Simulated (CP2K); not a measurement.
**CH6CuN (Cu(NH3)Me) at GFN2-xTB**

What is the energy difference between two shapes of CH6CuN (Cu(NH3)Me) at GFN2-xTB? 

The calculation is run with CP2K 2026.2.

1 further run of the same task is left out (set aside as unsound or not needed).

## Step 1: The structure to begin with

CH6CuN has 9 atoms, charge 0, and is taken as a singlet. As SMILES, `[CH3][Cu]<-[NH3]`. Geometry: a GFN2-xTB relaxation, a rough one for these elements and not checked as a minimum.

Bond lengths: Cu1–N2 1.936 Å, Cu1–C6 1.952 Å, N2–H3 1.018 Å, N2–H4 1.018 Å, N2–H5 1.018 Å, C6–H7 1.094 Å, C6–H8 1.094 Å, C6–H9 1.094 Å. Some angles: N2–Cu1–C6 179.9°, Cu1–N2–H3 109.1°, Cu1–N2–H4 109.1°, Cu1–N2–H5 108.9°, Cu1–C6–H7 113.7°, Cu1–C6–H8 113.7°, Cu1–C6–H9 113.7°, H3–N2–H4 110.0°, H3–N2–H5 109.9°, H4–N2–H5 109.9°.

## Step 2: Energy and forces at GFN2-xTB

The input, job.inp:

```
&GLOBAL
  PROJECT job
  RUN_TYPE ENERGY_FORCE
  PRINT_LEVEL MEDIUM
&END GLOBAL

&FORCE_EVAL
  METHOD Quickstep
  &DFT
    ! Quickstep
    &QS
      METHOD XTB
      EPS_DEFAULT 1.0E-10
      &XTB
        GFN_TYPE TBLITE
        &TBLITE
          METHOD GFN2
        &END TBLITE
        CHECK_ATOMIC_CHARGES F
      &END XTB
    &END QS
    ! no periodic images
    &POISSON
      PERIODIC NONE
      POISSON_SOLVER ANALYTIC
    &END POISSON
    ! SCF settings
    &SCF
      SCF_GUESS ATOMIC
      EPS_SCF 1.0E-06
      MAX_SCF 150
      ADDED_MOS 4
      &DIAGONALIZATION
        ALGORITHM STANDARD
      &END DIAGONALIZATION
      &MIXING
        METHOD DIRECT_P_MIXING
        ALPHA 0.4
      &END MIXING
      &SMEAR ON
        METHOD FERMI_DIRAC
        ELECTRONIC_TEMPERATURE [K] 300
      &END SMEAR
    &END SCF
    &PRINT
      &MOMENTS
        PERIODIC F
        REFERENCE COM
        MAX_MOMENT 1
      &END MOMENTS
      &MO ON
        ENERGIES T
        OCCUPATION_NUMBERS T
        NDIGITS 6
        &EACH
          QS_SCF 0
        &END EACH
        ADD_LAST NUMERIC
      &END MO
      &HIRSHFELD OFF
      &END HIRSHFELD
    &END PRINT
  &END DFT
  &SUBSYS
    &CELL
      ABC 18 17.7 20.7
      PERIODIC NONE
    &END CELL
    &COORD
      SCALED T
      Cu   0.50126472   0.49933842   0.50298043
      N    0.50096861   0.49850847   0.59651377
      H    0.47728694   0.54713051   0.61283986
      H    0.55427194   0.49468644   0.61268092
      H    0.47116417   0.45315311   0.61211232
      C    0.50134417   0.50004915   0.40866208
      H    0.44572806   0.50064068   0.38736353
      H    0.52882417   0.45099944   0.38716014
      H    0.52955528   0.54900056   0.38773309
    &END COORD
  &END SUBSYS
  ! extra output
  &PRINT
    &FORCES ON
    &END FORCES
  &END PRINT
&END FORCE_EVAL
```

On the command line:

```sh
$ OMP_NUM_THREADS=1 cp2k.psmp job.inp > job.out
```

Log:

```text
CP2K| version string:                                       CP2K version 2026.2
[...]
 GLOBAL| Method name                                                        CP2K
[...]
 GLOBAL| Run type                                                   ENERGY_FORCE
[...]
                             - Atoms:                                          9
[...]
                             - Spherical basis functions:                     23
[...]
 Number of electrons:                                                         26
[...]
  *** SCF run converged in    12 steps ***
[...]
  Fermi energy:                                                -0.09254518758865
[...]
 TB_DIPOLE| Moment [Debye]         -0.01276721      -0.04502449       5.99599540
 TB_DIPOLE| Derivative [a.u.]       0.00000000       0.00000000       0.00000000
[...]
 ENERGY| Total FORCE_EVAL ( QS ) energy [hartree]            -11.981252851838956
 FORCES| Atomic forces [hartree/bohr]
 FORCES|   Atom     x               y               z               |f|
 FORCES|      1 -6.61765638E-05 -3.46153973E-05  1.39966867E-03   1.40165971E-03
 FORCES|      2  2.03498209E-04 -8.20862470E-05 -1.79102402E-03   1.80441589E-03
 FORCES|      3 -1.65489001E-04  4.54203551E-04  4.40857757E-04   6.54249980E-04
 FORCES|      4  3.24044118E-04  7.05394495E-05  3.64526274E-04   4.92808085E-04
 FORCES|      5 -3.41198622E-04 -4.39597049E-04  4.33285007E-04   7.05264463E-04
 FORCES|      6 -2.77137045E-05 -3.11717269E-05 -7.87087262E-04   7.88191655E-04
 FORCES|      7  1.10103512E-04  1.09712085E-05  2.55951590E-05   1.13570519E-04
 FORCES|      8 -2.62582185E-05  6.18275261E-05 -1.22276327E-05   6.82762918E-05
 FORCES|      9 -1.08097292E-05 -1.00713147E-05 -7.35939527E-05   7.50623174E-05
 FORCES| Sum     2.32256434E-18 -7.18368643E-17  7.38612730E-17
 FORCES| Total atomic force                                       1.03060259E-16
[...]
```

Wall time 0.32 s (1 thread of Arm Neoverse V1, shared host).

## Step 3: The distorted shape at the same level

The input, molecule.inp:

```
&GLOBAL
   PROJECT_NAME molecule
   RUN_TYPE ENERGY_FORCE
   PRINT_LEVEL MEDIUM
&END GLOBAL

&FORCE_EVAL
   METHOD Quickstep
   &DFT
      &QS
         METHOD XTB
         EPS_DEFAULT 1.0E-10
         &XTB
            GFN_TYPE TBLITE
            &TBLITE
               METHOD GFN2
            &END TBLITE
            CHECK_ATOMIC_CHARGES F
         &END XTB
      &END QS
      &POISSON
         PERIODIC NONE
         POISSON_SOLVER ANALYTIC
      &END POISSON
      &SCF
         SCF_GUESS ATOMIC
         EPS_SCF 1.0E-06
         MAX_SCF 150
         ADDED_MOS 4
         &DIAGONALIZATION
            ALGORITHM STANDARD
         &END DIAGONALIZATION
         &MIXING
            METHOD DIRECT_P_MIXING
            ALPHA 0.4
         &END MIXING
         &SMEAR ON
            METHOD FERMI_DIRAC
            ELECTRONIC_TEMPERATURE [K] 300
         &END SMEAR
      &END SCF
      &PRINT
         &MOMENTS
            PERIODIC F
            REFERENCE COM
            MAX_MOMENT 1
         &END MOMENTS
         &MO ON
            ENERGIES T
            OCCUPATION_NUMBERS T
            NDIGITS 6
            &EACH
               QS_SCF 0
            &END EACH
            ADD_LAST NUMERIC
         &END MO
         &HIRSHFELD OFF
         &END HIRSHFELD
      &END PRINT
   &END DFT
   &SUBSYS
      &CELL
         ABC 17.9 17.8 20.6
         PERIODIC NONE
      &END CELL
      &COORD
         SCALED T
         Cu   0.50083656   0.49865890   0.50582148
         N    0.49852690   0.50024492   0.59337221
         H    0.47954131   0.54722626   0.61225357
         H    0.55174980   0.49505065   0.61066658
         H    0.47027992   0.44946632   0.61248930
         C    0.50048545   0.49622868   0.41417750
         H    0.44825020   0.48898435   0.38891260
         H    0.53731360   0.45649424   0.38751070
         H    0.53221427   0.55053368   0.39541857
      &END COORD
   &END SUBSYS
   &PRINT
      &FORCES ON
      &END FORCES
   &END PRINT
&END FORCE_EVAL
```

On the command line:

```sh
$ OMP_NUM_THREADS=1 cp2k.psmp molecule.inp > molecule.out
```

Log:

```text
CP2K| version string:                                       CP2K version 2026.2
[...]
 GLOBAL| Method name                                                        CP2K
[...]
 GLOBAL| Run type                                                   ENERGY_FORCE
[...]
                             - Atoms:                                          9
[...]
                             - Spherical basis functions:                     23
[...]
 Number of electrons:                                                         26
[...]
  *** SCF run converged in    12 steps ***
[...]
  Fermi energy:                                                -0.11667094448449
[...]
 TB_DIPOLE| Moment [Debye]         -0.09055243      -0.10640793       5.97650515
 TB_DIPOLE| Derivative [a.u.]       0.00000000       0.00000000       0.00000000
[...]
 ENERGY| Total FORCE_EVAL ( QS ) energy [hartree]            -11.962542169955379
 FORCES| Atomic forces [hartree/bohr]
 FORCES|   Atom     x               y               z               |f|
 FORCES|      1 -2.99058471E-03 -5.17201226E-03 -1.10390546E-02   1.25520530E-02
 FORCES|      2  1.56409241E-03 -6.32877144E-02  2.73851074E-02   6.89762661E-02
 FORCES|      3 -2.00385807E-02  2.37325247E-02  1.11758320E-02   3.30102509E-02
 FORCES|      4  5.83257632E-03 -7.66476405E-04 -3.96421186E-03   7.09375841E-03
 FORCES|      5  1.39946038E-02  4.17497618E-02 -1.82426149E-02   4.76621919E-02
 FORCES|      6  4.58869244E-02  2.04728988E-02 -2.70110911E-02   5.70468971E-02
 FORCES|      7 -6.74944943E-03  1.06130955E-02 -2.29595762E-03   1.27853152E-02
 FORCES|      8 -5.59828143E-03 -5.97894455E-03  1.40134233E-02   1.62315916E-02
 FORCES|      9 -3.19013007E-02 -2.13631331E-02  9.97856739E-03   3.96692355E-02
 FORCES| Sum    -9.02056208E-17 -3.46944695E-17 -5.72458747E-17
 FORCES| Total atomic force                                       1.12329205E-16
[...]
```

It took 0.3 s on 1 thread of Arm Neoverse V1, shared host.

## Step 4: Summary of results

At GFN2-xTB:

| quantity | value |
| --- | --- |
| first shape: total energy | -11.98125 Eh |
| first shape: dipole moment (from atomic charges alone) | 6.00 D |
| first shape: HOMO energy | -8.57 eV |
| first shape: LUMO energy | -1.62 eV |
| first shape: HOMO–LUMO gap | 6.94 eV |
| first shape: largest force on an atom | 0.093 eV/Å |
| distorted shape: total energy | -11.96254 Eh |
| distorted shape: dipole moment (from atomic charges alone) | 5.98 D |
| distorted shape: HOMO energy | -8.64 eV |
| distorted shape: LUMO energy | -2.28 eV |
| distorted shape: HOMO–LUMO gap | 6.37 eV |
| distorted shape: largest force on an atom | 3.547 eV/Å |
| energy change with the atoms displaced | 0.509 eV |

**Reading.** With the atoms displaced the energy rises by 0.51 eV (11.7 kcal/mol). The first shape isn't relaxed at this level, so the change isn't measured from a minimum. The dipole (first shape) comes from point charges on the atoms alone, without atomic dipoles, so it is partial. The dipole (distorted shape) comes from point charges on the atoms alone, without atomic dipoles, so it is partial.
